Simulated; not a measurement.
# Be2ZnTe3: a trial structure relaxed, part 2 of 3

Where does this trial cell of Be2ZnTe3 go when cell and atoms are let free?

DFT PBE, scalar-relativistic, plane waves, PAW. Earlier steps stand in the parts before.

**4. Full relaxation**

The end of the coarse run is made exact in the group found at a tolerance of 0.06 Å and reduced to its primitive cell.

Contents of input.yaml:

```yaml
crystal:
  lattice:
    - [3.8787466073, 0.0, 0.0]
    - [-1.9393733037, 3.3590930968, 0.0]
    - [0.0, 0.0, 9.5790322673]
  atoms:
    - { symbol: Be, position: [0.6666666667, 0.3333333333, 0.8336048792] }
    - { symbol: Be, position: [0.3333333333, 0.6666666667, 0.1663951208] }
    - { symbol: Zn, position: [0.0, 0.0, 0.5] }
    - { symbol: Te, position: [0.3333333333, 0.6666666667, 0.6878859755] }
    - { symbol: Te, position: [0.6666666667, 0.3333333333, 0.3121140245] }
    - { symbol: Te, position: [0.0, 0.0, 0.0] }
basis:
  ecutwfc: 420
kpoints:
  mp_grid: { grid: [12, 12, 4] }
hamiltonian:
  xc: pbe
scf:
  occupations: { method: gaussian, width: 0.1 }
output:
  forces: true
  stress: true
  eigenvalues: true
  write_density: true
  write_potential: true
  elf: true
  volumetric_format: npy
relax:
  adjacent_minimum: "off"
  f_tol: 0.01
  max_steps: 80
  cell: { stress_tol: 0.05 }
```

The run is started by

```sh
$ dft run input.yaml --threads 1 --pin off --max-ram 2560MiB --backend cpu --events-out ev --progress --plain --runs-dir out
```

Output:

```text
Warning: RAYON_NUM_THREADS=1 ignored (pool sized by the plan → 1); use --threads N
Engine: dft, x86_64-unknown-linux-gnu
Pseudopotentials: kind: paw
Pseudopotential: Be, paw, valence charge 2, recommended cutoff 420 eV (normal), Be.paw
Pseudopotential: Zn, paw, valence charge 12, recommended cutoff 420 eV (normal), Zn.paw
Pseudopotential: Te, paw, valence charge 16, recommended cutoff 420 eV (normal), Te.paw
Functional definition: PBE
  parameter kappa = 0.804
  parameter beta = 0.06672455060314922
  exchange = pbe_x(kappa = kappa, mu = beta*pi^2/3)
  correlation = pbe_c(beta = beta)
Crystal: 6 atoms, lattice volume = 124.806 Å³
Basis set: ecut = 420 eV, 2517 PW (Γ), exchange–correlation on 54×54×144 points (8 copies of the dense FFT grid, shifted against one another)
Bands: 39, of which v1, the nominal top of the filled ones, is band 32 counted from 1 (31 counted from 0)
Symmetry: 12 space group operations
Space group: P-3m1 (ITA 164), of the structure as read, at distance tolerance 5.0e-5 Å
k-points: 69 of 576
Non-local potential: Be, projectors of the file, l = 0: 2, l = 1: 2, l = 2: 1
Non-local potential: Zn, projectors of the file, l = 0: 2, l = 1: 2, l = 2: 3, l = 3: 1
Non-local potential: Te, projectors of the file, l = 0: 2, l = 1: 2, l = 2: 2, l = 3: 2
PAW form: soft (Blöchl's): semilocal exchange-correlation on the pseudo side does not see the compensation charge
PAW one-centre angular grid: Be, 110 points (default); XC on 64 Gauss nodes
PAW one-centre angular grid: Zn, 590 points (default); XC on 64 Gauss nodes
PAW one-centre angular grid: Te, 590 points (default); XC on 64 Gauss nodes
Initial density: superposition of atomic densities (neutral atoms: chi_scale 0, normalization atom), corrected by the library's trained network
Initial wavefunctions: pseudopotential atomic-orbital guess
Functional: x = pbe(κ = 0.804, μ = 0.2195149727645171), c = pbe(β = 0.06672455060314922)
SCF iter   1: F=—  HF=-24444.142329 eV  |F-HF|=—  |Δ(HF+E_count)|=         —  Δρ=2.05e-3  dr2=9.71e-3  ethr=1.77e-3  ⟨swp⟩=9.6  Hψ=12884  notcnv=0
preconditioner: auto → Kerker (q_TF=auto, 2.441 Å⁻¹)  [metal: Δε(μ)=0.004 eV  Ē_g=9.022 eV  σ=0.100 eV  W_gap=0.02  n_scr=36 (ndim 8)  ℏωp=19.4 eV  f_vac=0.000  D(μ)=2.23/eV (n_scr^D=4)]
SCF iter   2: F=—  HF=-24444.141181 eV  |F-HF|=—  |Δ(HF+E_count)|=   1.15e-3  Δρ=1.40e-3  dr2=6.30e-3  ethr=1.52e-5  ⟨swp⟩=2.3  Hψ=4480  notcnv=0  defer=1
SCF iter   3: F=—  HF=-24444.140736 eV  |F-HF|=—  |Δ(HF+E_count)|=   4.45e-4  Δρ=7.45e-4  dr2=8.12e-4  ethr=9.85e-6  ⟨swp⟩=2.0  Hψ=3740  notcnv=0  defer=1
SCF iter   4: F=—  HF=-24444.140363 eV  |F-HF|=—  |Δ(HF+E_count)|=   3.74e-4  Δρ=3.47e-4  dr2=2.18e-4  ethr=1.27e-6  ⟨swp⟩=2.3  Hψ=3964  notcnv=0  defer=1
SCF iter   5: F=—  HF=-24444.140306 eV  |F-HF|=—  |Δ(HF+E_count)|=   5.63e-5  Δρ=1.57e-4  dr2=1.07e-4  ethr=3.40e-7  ⟨swp⟩=2.2  Hψ=4029  notcnv=0  defer=1
SCF iter   6: F=—  HF=-24444.140302 eV  |F-HF|=—  |Δ(HF+E_count)|=   4.09e-6  Δρ=7.21e-5  dr2=3.37e-5  ethr=1.68e-7  ⟨swp⟩=1.7  Hψ=3255  notcnv=0  defer=1
SCF iter   7: F=—  HF=-24444.140279 eV  |F-HF|=—  |Δ(HF+E_count)|=   2.29e-5  Δρ=2.53e-5  dr2=4.52e-6  ethr=5.27e-8  ⟨swp⟩=2.0  Hψ=2853  notcnv=0  defer=1
SCF iter   8: F=—  HF=-24444.140279 eV  |F-HF|=—  |Δ(HF+E_count)|=   4.14e-7  Δρ=1.18e-5  dr2=7.59e-7  ethr=7.07e-9  ⟨swp⟩=2.0  Hψ=2829  notcnv=0  defer=1
SCF iter   9: F=—  HF=-24444.140279 eV  |F-HF|=—  |Δ(HF+E_count)|=   9.23e-8  Δρ=4.94e-6  dr2=1.18e-7  ethr=1.19e-9  ⟨swp⟩=1.9  Hψ=2739  notcnv=0  defer=1
SCF iter  10: F=-24444.140279 eV  HF=-24444.140279 eV  |F-HF|=1.51e-9  |Δ(HF+E_count)|=   2.32e-8  Δρ=7.75e-7  dr2=1.84e-9  ethr=1.56e-10  ⟨swp⟩=13.9  Hψ=18569  notcnv=0
SCF 1 converged in 10 iterations: F = -24444.140279 eV  dr2 = 1.84e-9
relax step   1: F+E_penalty+E_count = -24444.14027879 eV  Δ(F+E_penalty+E_count) = +0.000e0 eV  max|allowed force component| = 8.129e-3 eV/Å  Δτ_max = 0.0000 Å  P = +0.138 GPa  Ω = 124.806 Å³  (10 SCF iters, dr2 threshold 1.00e-7 eV, accepted)
Crystal: 6 atoms, lattice volume = 125.450 Å³
Basis set: ecut = 420 eV, 2493 PW (Γ), exchange–correlation on 54×54×144 points (8 copies of the dense FFT grid, shifted against one another)
Initial density: handed on by an earlier stage of this run
Initial wavefunctions: those handed on with the density
iter 1 solved again at ethr=1.03e-6 eV; its pass at ethr=3.10e-3 eV (dr2=6.58e-4 eV) is discarded
SCF iter   1: F=—  HF=-24444.139457 eV  |F-HF|=—  |Δ(HF+E_count)|=         —  Δρ=6.31e-4  dr2=6.39e-4  ethr=1.03e-6  ⟨swp⟩=2.2  Hψ=15257  notcnv=0
preconditioner: auto → Kerker (q_TF=auto, 2.439 Å⁻¹)  [metal: Δε(μ)=0.016 eV  Ē_g=9.025 eV  σ=0.100 eV  W_gap=0.09  n_scr=36 (ndim 8)  ℏωp=19.3 eV  f_vac=0.000  D(μ)=2.19/eV (n_scr^D=4)]
SCF iter   2: F=—  HF=-24444.139417 eV  |F-HF|=—  |Δ(HF+E_count)|=   4.06e-5  Δρ=3.94e-4  dr2=2.60e-4  ethr=9.98e-7  ⟨swp⟩=1.0  Hψ=2691  notcnv=0
SCF iter   3: F=—  HF=-24444.139385 eV  |F-HF|=—  |Δ(HF+E_count)|=   3.22e-5  Δρ=5.96e-5  dr2=6.26e-6  ethr=4.06e-7  ⟨swp⟩=2.0  Hψ=3290  notcnv=0
SCF iter   4: F=—  HF=-24444.139385 eV  |F-HF|=—  |Δ(HF+E_count)|=   9.61e-7  Δρ=4.66e-5  dr2=2.12e-6  ethr=9.78e-9  ⟨swp⟩=2.0  Hψ=3848  notcnv=0
SCF iter   5: F=-24444.139384 eV  HF=-24444.139385 eV  |F-HF|=5.69e-7  |Δ(HF+E_count)|=   7.38e-7  Δρ=2.00e-5  dr2=4.59e-7  ethr=9.37e-10  ⟨swp⟩=9.0  Hψ=19613  notcnv=0
SCF 2 converged in 5 iterations: F = -24444.139384 eV  dr2 = 4.59e-7
relax step   2: F+E_penalty+E_count = -24444.13938416 eV  Δ(F+E_penalty+E_count) = +8.946e-4 eV  max|allowed force component| = 8.079e-2 eV/Å  Δτ_max = 0.0099 Å  P = -0.200 GPa  Ω = 125.450 Å³  energy of the carried Pulay correction = -1.682e-4 eV  (5 SCF iters, dr2 threshold 6.00e-7 eV, rejected (line search))
Crystal: 6 atoms, lattice volume = 125.227 Å³
Basis set: ecut = 420 eV, 2505 PW (Γ), exchange–correlation on 54×54×144 points (8 copies of the dense FFT grid, shifted against one another)
iter 1 solved again at ethr=6.99e-7 eV; its pass at ethr=3.10e-3 eV (dr2=4.47e-4 eV) is discarded
SCF iter   1: F=—  HF=-24444.141611 eV  |F-HF|=—  |Δ(HF+E_count)|=         —  Δρ=5.73e-4  dr2=4.29e-4  ethr=6.99e-7  ⟨swp⟩=2.6  Hψ=14642  notcnv=0
preconditioner: auto → Kerker (q_TF=auto, 2.440 Å⁻¹)  [metal: Δε(μ)=0.024 eV  Ē_g=9.023 eV  σ=0.100 eV  W_gap=0.14  n_scr=36 (ndim 8)  ℏωp=19.3 eV  f_vac=0.000  D(μ)=2.19/eV (n_scr^D=4)]
SCF iter   2: F=—  HF=-24444.141568 eV  |F-HF|=—  |Δ(HF+E_count)|=   4.37e-5  Δρ=3.42e-4  dr2=1.62e-4  ethr=6.70e-7  ⟨swp⟩=1.0  Hψ=2691  notcnv=0
SCF iter   3: F=—  HF=-24444.141560 eV  |F-HF|=—  |Δ(HF+E_count)|=   7.93e-6  Δρ=9.90e-5  dr2=8.67e-6  ethr=2.53e-7  ⟨swp⟩=2.0  Hψ=3648  notcnv=0
SCF iter   4: F=—  HF=-24444.141532 eV  |F-HF|=—  |Δ(HF+E_count)|=   2.74e-5  Δρ=4.83e-5  dr2=2.98e-6  ethr=1.35e-8  ⟨swp⟩=2.0  Hψ=3690  notcnv=0
SCF iter   5: F=—  HF=-24444.141532 eV  |F-HF|=—  |Δ(HF+E_count)|=   3.46e-7  Δρ=1.25e-5  dr2=4.55e-7  ethr=4.65e-9  ⟨swp⟩=2.0  Hψ=3401  notcnv=0
SCF iter   6: F=—  HF=-24444.141532 eV  |F-HF|=—  |Δ(HF+E_count)|=   3.61e-8  Δρ=5.73e-6  dr2=1.46e-7  ethr=7.11e-10  ⟨swp⟩=2.1  Hψ=3677  notcnv=0
SCF iter   7: F=—  HF=-24444.141532 eV  |F-HF|=—  |Δ(HF+E_count)|=   1.79e-9  Δρ=1.38e-6  dr2=1.49e-8  ethr=2.28e-10  ⟨swp⟩=2.0  Hψ=2967  notcnv=0
SCF iter   8: F=—  HF=-24444.141532 eV  |F-HF|=—  |Δ(HF+E_count)|=   1.46e-9  Δρ=6.01e-7  dr2=1.75e-9  ethr=2.32e-11  ⟨swp⟩=2.1  Hψ=4207  notcnv=0
SCF iter   9: F=—  HF=-24444.141532 eV  |F-HF|=—  |Δ(HF+E_count)|=  1.46e-10  Δρ=2.08e-7  dr2=1.27e-10  ethr=2.73e-12  ⟨swp⟩=2.7  Hψ=3978  notcnv=0
SCF iter  10: F=-24444.141532 eV  HF=-24444.141532 eV  |F-HF|=1.46e-11  |Δ(HF+E_count)|=  7.28e-12  Δρ=1.05e-7  dr2=2.45e-11  ethr=1.00e-12  ⟨swp⟩=6.1  Hψ=12127  notcnv=0
SCF 3 converged in 10 iterations: F = -24444.141532 eV  dr2 = 2.45e-11
relax step   3: F+E_penalty+E_count = -24444.14153205 eV  Δ(F+E_penalty+E_count) = -1.253e-3 eV  max|allowed force component| = 1.916e-2 eV/Å  Δτ_max = 0.0056 Å  P = -0.072 GPa  Ω = 125.227 Å³  energy of the carried Pulay correction = -1.081e-4 eV  (10 SCF iters, accepted)
Crystal: 6 atoms, lattice volume = 125.055 Å³
iter 1 solved again at ethr=3.58e-8 eV; its pass at ethr=3.10e-3 eV (dr2=2.29e-5 eV) is discarded
SCF iter   1: F=—  HF=-24444.141787 eV  |F-HF|=—  |Δ(HF+E_count)|=         —  Δρ=1.79e-4  dr2=2.18e-5  ethr=3.58e-8  ⟨swp⟩=3.3  Hψ=14133  notcnv=0
preconditioner: auto → Kerker (q_TF=auto, 2.440 Å⁻¹)  [metal: Δε(μ)=0.026 eV  Ē_g=9.031 eV  σ=0.100 eV  W_gap=0.14  n_scr=36 (ndim 8)  ℏωp=19.4 eV  f_vac=0.000  D(μ)=2.17/eV (n_scr^D=4)]
SCF iter   2: F=—  HF=-24444.141766 eV  |F-HF|=—  |Δ(HF+E_count)|=   2.14e-5  Δρ=1.04e-4  dr2=8.34e-6  ethr=3.40e-8  ⟨swp⟩=2.0  Hψ=3002  notcnv=0
SCF iter   3: F=—  HF=-24444.141769 eV  |F-HF|=—  |Δ(HF+E_count)|=   3.52e-6  Δρ=5.25e-5  dr2=2.26e-6  ethr=1.30e-8  ⟨swp⟩=2.0  Hψ=3403  notcnv=0
SCF iter   4: F=—  HF=-24444.141768 eV  |F-HF|=—  |Δ(HF+E_count)|=   1.08e-6  Δρ=1.24e-5  dr2=1.79e-7  ethr=3.53e-9  ⟨swp⟩=2.0  Hψ=3618  notcnv=0
SCF iter   5: F=—  HF=-24444.141768 eV  |F-HF|=—  |Δ(HF+E_count)|=   5.18e-8  Δρ=2.49e-6  dr2=3.67e-8  ethr=2.79e-10  ⟨swp⟩=2.0  Hψ=3534  notcnv=0
SCF iter   6: F=-24444.141768 eV  HF=-24444.141768 eV  |F-HF|=1.05e-8  |Δ(HF+E_count)|=   2.76e-9  Δρ=1.64e-6  dr2=1.35e-8  ethr=5.45e-11  ⟨swp⟩=8.2  Hψ=15535  notcnv=0
SCF 4 converged in 6 iterations: F = -24444.141768 eV  dr2 = 1.35e-8
relax step   4: F+E_penalty+E_count = -24444.14176831 eV  Δ(F+E_penalty+E_count) = -2.363e-4 eV  max|allowed force component| = 1.211e-2 eV/Å  Δτ_max = 0.0055 Å  P = +0.009 GPa  Ω = 125.055 Å³  energy of the carried Pulay correction = -6.726e-5 eV  (6 SCF iters, dr2 threshold 3.49e-8 eV, accepted)
Crystal: 6 atoms, lattice volume = 125.082 Å³
iter 1 solved again at ethr=4.13e-9 eV; its pass at ethr=3.10e-3 eV (dr2=2.64e-6 eV) is discarded
SCF iter   1: F=—  HF=-24444.141817 eV  |F-HF|=—  |Δ(HF+E_count)|=         —  Δρ=5.12e-5  dr2=2.15e-6  ethr=4.13e-9  ⟨swp⟩=3.2  Hψ=13699  notcnv=0
preconditioner: auto → Kerker (q_TF=auto, 2.440 Å⁻¹)  [metal: Δε(μ)=0.025 eV  Ē_g=9.031 eV  σ=0.100 eV  W_gap=0.14  n_scr=36 (ndim 8)  ℏωp=19.4 eV  f_vac=0.000  D(μ)=2.18/eV (n_scr^D=4)]
SCF iter   2: F=—  HF=-24444.141793 eV  |F-HF|=—  |Δ(HF+E_count)|=   2.40e-5  Δρ=2.96e-5  dr2=8.05e-7  ethr=3.36e-9  ⟨swp⟩=2.0  Hψ=2914  notcnv=0
SCF iter   3: F=—  HF=-24444.141793 eV  |F-HF|=—  |Δ(HF+E_count)|=   1.72e-7  Δρ=1.47e-5  dr2=1.62e-7  ethr=1.26e-9  ⟨swp⟩=2.0  Hψ=3577  notcnv=0
SCF iter   4: F=—  HF=-24444.141793 eV  |F-HF|=—  |Δ(HF+E_count)|=   9.68e-8  Δρ=3.49e-6  dr2=1.34e-8  ethr=2.53e-10  ⟨swp⟩=2.0  Hψ=3616  notcnv=0
SCF iter   5: F=-24444.141793 eV  HF=-24444.141793 eV  |F-HF|=5.93e-10  |Δ(HF+E_count)|=   1.62e-9  Δρ=7.21e-7  dr2=1.70e-9  ethr=1.43e-11  ⟨swp⟩=7.8  Hψ=14960  notcnv=0
SCF 5 converged in 5 iterations: F = -24444.141793 eV  dr2 = 1.70e-9
relax step   5: F+E_penalty+E_count = -24444.14179278 eV  Δ(F+E_penalty+E_count) = -2.447e-5 eV  max|allowed force component| = 2.645e-3 eV/Å  Δτ_max = 0.0016 Å  P = -0.002 GPa  Ω = 125.082 Å³  energy of the carried Pulay correction = -7.355e-5 eV  (5 SCF iters, dr2 threshold 9.16e-9 eV, accepted)
Initial wavefunctions: pseudopotential atomic-orbital guess (no wavefunctions were taken with the density)
iter 1 solved again at ethr=2.09e-6 eV; its pass at ethr=3.10e-3 eV (dr2=1.34e-3 eV) is discarded
SCF iter   1: F=—  HF=-24444.141718 eV  |F-HF|=—  |Δ(HF+E_count)|=         —  Δρ=1.20e-4  dr2=3.92e-7  ethr=2.09e-6  ⟨swp⟩=3.0  Hψ=17907  notcnv=0
eigensolver tolerance schedule: the retry pair's looser diagonalisation over-reported the residual by 3405.03 of it (diagonalisation noise at an unbounded share of the residual, at the tolerance the schedule requests for it); recorded, not acted on — ethr = c·dr2/N_el stays at c = 1.0e-1
SCF iter   2: F=—  HF=-24444.141821 eV  |F-HF|=—  |Δ(HF+E_count)|=   1.03e-4  Δρ=6.09e-5  dr2=1.01e-7  ethr=6.13e-10  ⟨swp⟩=3.3  Hψ=5846  notcnv=0
SCF iter   3: F=—  HF=-24444.141864 eV  |F-HF|=—  |Δ(HF+E_count)|=   4.27e-5  Δρ=2.30e-6  dr2=9.14e-10  ethr=1.58e-10  ⟨swp⟩=1.0  Hψ=2695  notcnv=0
SCF iter   4: F=—  HF=-24444.141864 eV  |F-HF|=—  |Δ(HF+E_count)|=   5.51e-8  Δρ=6.52e-7  dr2=6.50e-10  ethr=1.00e-12  ⟨swp⟩=9.2  Hψ=16111  notcnv=0
SCF iter   5: F=—  HF=-24444.141864 eV  |F-HF|=—  |Δ(HF+E_count)|=  1.35e-10  Δρ=2.82e-7  dr2=2.52e-10  ethr=1.02e-12  ⟨swp⟩=2.0  Hψ=3047  notcnv=0
SCF iter   6: F=-24444.141864 eV  HF=-24444.141864 eV  |F-HF|=2.91e-11  |Δ(HF+E_count)|=  8.00e-11  Δρ=7.23e-8  dr2=4.32e-11  ethr=1.00e-12  ⟨swp⟩=5.1  Hψ=12233  notcnv=0
SCF 6 converged in 6 iterations: F = -24444.141864 eV  dr2 = 4.32e-11
relax step   6: F+E_penalty+E_count = -24444.14186381 eV  Δ(F+E_penalty+E_count) = -7.103e-5 eV  max|allowed force component| = 2.649e-3 eV/Å  Δτ_max = 0.0000 Å  P = -0.002 GPa  Ω = 125.082 Å³  stress off target by 2.51e-3 GPa  SCF on the basis re-selected at this cell (its energy is not comparable with the rows above)  (6 SCF iters)
basis re-selected at this cell: Δ(F+E_penalty+E_count) = -7.103e-5 eV, ΔP = -0.000 GPa vs the last step (what re-selecting the basis moved, of the pressure what is left beyond the Pulay correction that the steps carried, after the strain that the cell walked since its last selection, with what the two solves' SCF thresholds leave and, on support functions, any second-order correction that the steps lacked; it is no measure of the basis error at this ecutwfc). This SCF's stress stands 2.51e-3 GPa from its target on what of the cell is left free (relax.cell.stress_tol is 5.00e-2 GPa) and its largest allowed force component is 2.65e-3 eV/Å (relax.f_tol is 1.00e-2 eV/Å): within both
SCF converged after 6 iterations
Free energy (F): -24444.141864 eV
Harris-Foulkes:  -24444.141864 eV  (|F-HF|=2.91e-11)
Internal energy: -24444.130985 eV  (E = F + TS)
E sigma→0 (E₀):  -24444.136424 eV
Entropy (-TS):   -0.010879 eV (-1.813 meV/atom)
Fermi energy:    9.689329 eV
--- Per-component energies (eV) ---
  E_band       = -670.940325
  E_kinetic    = 708.423057
  E_local      = -5452.198834  (includes V_loc(G=0)·N_el)
  E_nonlocal   = -307.360462
  E_hartree    = 3162.758206
  E_xc         = -547.235017
  E_vxc        = -403.212530  (∫ρ·V_xc dr)
  E_paw        = -15935.207440  (= ΣΔE_a)
  E_vpaw       = -1542.106899  (= ΣTr[D̂ρ^β])
  E_aug_tail   = -0.000933  (compensation charges beyond the density's cutoff)
  E_ewald      = -6073.309563
  E_smearing   = -0.010879  (= −TS)
  E_closure    = -0.000000  (closes the sum)
  Σ components = -24444.141864   (vs F -24444.141864, Δ=0.00e0)
--- Forces (eV/Å), atoms counted from 1 ---
  atom   1  Be    -0.00000000     0.00000000    -0.00264936
  atom   2  Be     0.00000000    -0.00000000     0.00264936
  atom   3  Zn     0.00000000     0.00000000     0.00000000
  atom   4  Te     0.00000000    -0.00000000     0.00244486
  atom   5  Te    -0.00000000     0.00000000    -0.00244486
  atom   6  Te     0.00000000    -0.00000000     0.00000000
  max |Σ_I F_I| component: 1.73e-18 eV/Å
--- Stress (GPa, compression-positive) ---
       -0.002515      -0.000000       0.000000
       -0.000000      -0.002515       0.000000
        0.000000      -0.000000      -0.002027
  P = ⅓ Tr σ = -0.0024 GPa (-0.024 kbar)
--- Band table (eV; the first three rows and the last of 69) ---
  k-point 0: bands = ["-26.9669", "-26.9662", "-26.9654", "-26.9654", "-26.9649", "-26.9649", "-26.9546", "-26.9546", "-26.9543", "-26.9543", "-26.8816", "-26.8816", "-26.8755", "-26.8752", "-26.8752", "-3.2712", "-2.3447", "-1.8808", "2.5272", "2.5274", "2.5274", "2.6407", "2.6407", "4.3814", "4.5384", "9.4325", "9.4325", "9.4327", "9.4664", "9.4664", "9.4830", "9.4830", "11.7569", "12.8078", "12.9050", "12.9050", "13.0858", "13.6964", "13.6964"]
  k-point 1: bands = ["-26.9669", "-26.9663", "-26.9654", "-26.9654", "-26.9650", "-26.9650", "-26.9545", "-26.9545", "-26.9543", "-26.9543", "-26.8816", "-26.8816", "-26.8755", "-26.8752", "-26.8752", "-3.1977", "-2.6109", "-1.6391", "2.5037", "2.5274", "2.5274", "2.6407", "2.6407", "3.5744", "5.7103", "8.6007", "9.3996", "9.3996", "9.4800", "9.4800", "9.5092", "9.5092", "12.3686", "12.7018", "12.7018", "12.7310", "13.2321", "14.0879", "14.0879"]
  k-point 2: bands = ["-26.9669", "-26.9663", "-26.9653", "-26.9653", "-26.9650", "-26.9650", "-26.9545", "-26.9545", "-26.9543", "-26.9543", "-26.8816", "-26.8816", "-26.8755", "-26.8751", "-26.8751", "-3.0432", "-2.8797", "-1.4728", "2.4676", "2.5274", "2.5274", "2.6408", "2.6408", "3.2607", "7.0451", "7.2617", "9.3831", "9.3831", "9.4777", "9.4777", "9.5348", "9.5348", "12.5669", "12.5669", "12.6814", "12.8483", "13.4186", "14.5151", "14.5151"]
  k-point 68: bands = ["-26.9671", "-26.9667", "-26.9667", "-26.9661", "-26.9628", "-26.9628", "-26.9510", "-26.9510", "-26.9509", "-26.9508", "-26.8795", "-26.8795", "-26.8752", "-26.8752", "-26.8716", "-1.0917", "-1.0917", "-0.8902", "2.5505", "2.5505", "2.5912", "2.6469", "2.6469", "4.1772", "4.3347", "4.3347", "5.8520", "6.0548", "6.0548", "6.9387", "7.1775", "7.1775", "11.7178", "12.7848", "12.7848", "13.1702", "13.1702", "13.2146", "17.1735"]
--- Relaxed structure (5 steps of the walk, 4 accepted, 1 SCFs on fresh bases) ---
  F+E_penalty+E_count = -24444.14186381 eV   max|allowed force component| = 2.649e-3 eV/Å   (the final SCF, on the basis selected at the relaxed cell)
  cell:  # Å, volume = 125.0823 Å³
    - [3.869689665144124, 2.8800103843250846e-11, 1.1377371274344992e-18]
    - [-1.9348448325970036, 3.351249554762509, -4.886469454899295e-30]
    - [2.809778972100031e-18, 1.6222266459192516e-18, 9.645234633581698]
  atoms:
    - { symbol: Be, position: [0.6666666666666667, 0.33333333333333337, 0.8335847685294647] }
    - { symbol: Be, position: [0.3333333333333333, 0.6666666666666665, 0.1664152314705353] }
    - { symbol: Zn, position: [0.0, 0.0, 0.5] }
    - { symbol: Te, position: [0.3333333333333333, 0.6666666666666665, 0.688069072393658] }
    - { symbol: Te, position: [0.6666666666666667, 0.33333333333333337, 0.31193092760634206] }
    - { symbol: Te, position: [2.1631025310429822e-35, 2.8219481187018996e-35, 3.772831263921624e-21] }
```

Wall time 69 s (1 thread of Intel Xeon Platinum 8488C (Sapphire Rapids), shared host); peak memory 0.62 GiB.

Relaxation path:

| step | E - E(step 1) (eV/cell) | largest force component (eV/Å) | pressure (GPa) | volume (Å³) |
| --- | --- | --- | --- | --- |
| 1 | 0.0000 | 0.0081 | 0.14 | 124.81 |
| 2 | 0.0009 | 0.0808 | -0.20 | 125.45 |
| 3 | -0.0013 | 0.0192 | -0.07 | 125.23 |
| 4 | -0.0015 | 0.0121 | 0.01 | 125.06 |
| 5 | -0.0015 | 0.0026 | 0.00 | 125.08 |
| 6 | -0.0016 | 0.0026 | 0.00 | 125.08 |

Step 1 is the start. Step 6 repeats the geometry before it on a plane-wave basis chosen anew for that cell, so its energy need not be comparable with the rows above. Step 2 was tried and not accepted.

|  | before | after | change |
| --- | --- | --- | --- |
| a (Å) | 3.879 | 3.870 | -0.2 % |
| b (Å) | 3.879 | 3.870 | -0.2 % |
| c (Å) | 9.579 | 9.645 | +0.7 % |
| volume (Å³/atom) | 20.80 | 20.85 | +0.2 % |
| shortest distance (Å) | 2.639 | 2.638 | 0.0 % |
| space group (0.01 Å) | P-3m1 | P-3m1 | same |

The run keeps the 12 symmetry operations of the start, so it could not have lowered the symmetry.

Density in a lattice plane of the grid's cell (edges 3.87 and 9.65 Å, at 0.000 of the third edge), which holds Zn and Te.

Ten even steps from ' ' (0.04 e/Å³) to '@' (41.28 e/Å³):
```
..                  
                    
                    
                    
                    
                    
                    
                    
..                  
@@::              ::
..                  
                    
                    
                    
                    
                    
                    
                    
..                  
==::              ::
```
Columns run along the first of these edges and rows up along the second, over one cell in 10 and 20 even steps from the bottom left corner. Atoms in the plane (fractional): Zn at (1.00, 0.50), Te at (0.00, 0.00).

ELF in the same plane.

Values, 12 rows by 6 columns:
```
0.43 0.55 0.54 0.21 0.54 0.55
0.29 0.22 0.31 0.49 0.31 0.22
0.02 0.13 0.62 0.76 0.62 0.13
0.10 0.22 0.58 0.58 0.58 0.22
0.16 0.19 0.36 0.48 0.36 0.19
0.00 0.10 0.17 0.11 0.17 0.10
0.16 0.19 0.36 0.48 0.36 0.19
0.10 0.22 0.58 0.58 0.58 0.22
0.02 0.13 0.62 0.76 0.62 0.13
0.29 0.22 0.31 0.49 0.31 0.22
0.43 0.55 0.54 0.21 0.54 0.55
0.37 0.27 0.57 0.14 0.57 0.27
```
Columns run along the first of these edges and rows up along the second, over one cell in 6 and 12 even steps from the bottom left corner. Atoms in the plane (fractional): Zn at (1.00, 0.50), Te at (0.00, 0.00).

Both are smooth fields of the valence electrons: close to the nuclei they are not physical.

Outside the cores ELF peaks at 0.79 on the Be–Te line, 1.2 Å from Be; 0.64 on the Te–Zn line, 1.3 Å from Te; 0.63 beside Te, off the lines to its neighbours, 1.3 Å from Te.

(Part 2 of 3 ends here.)
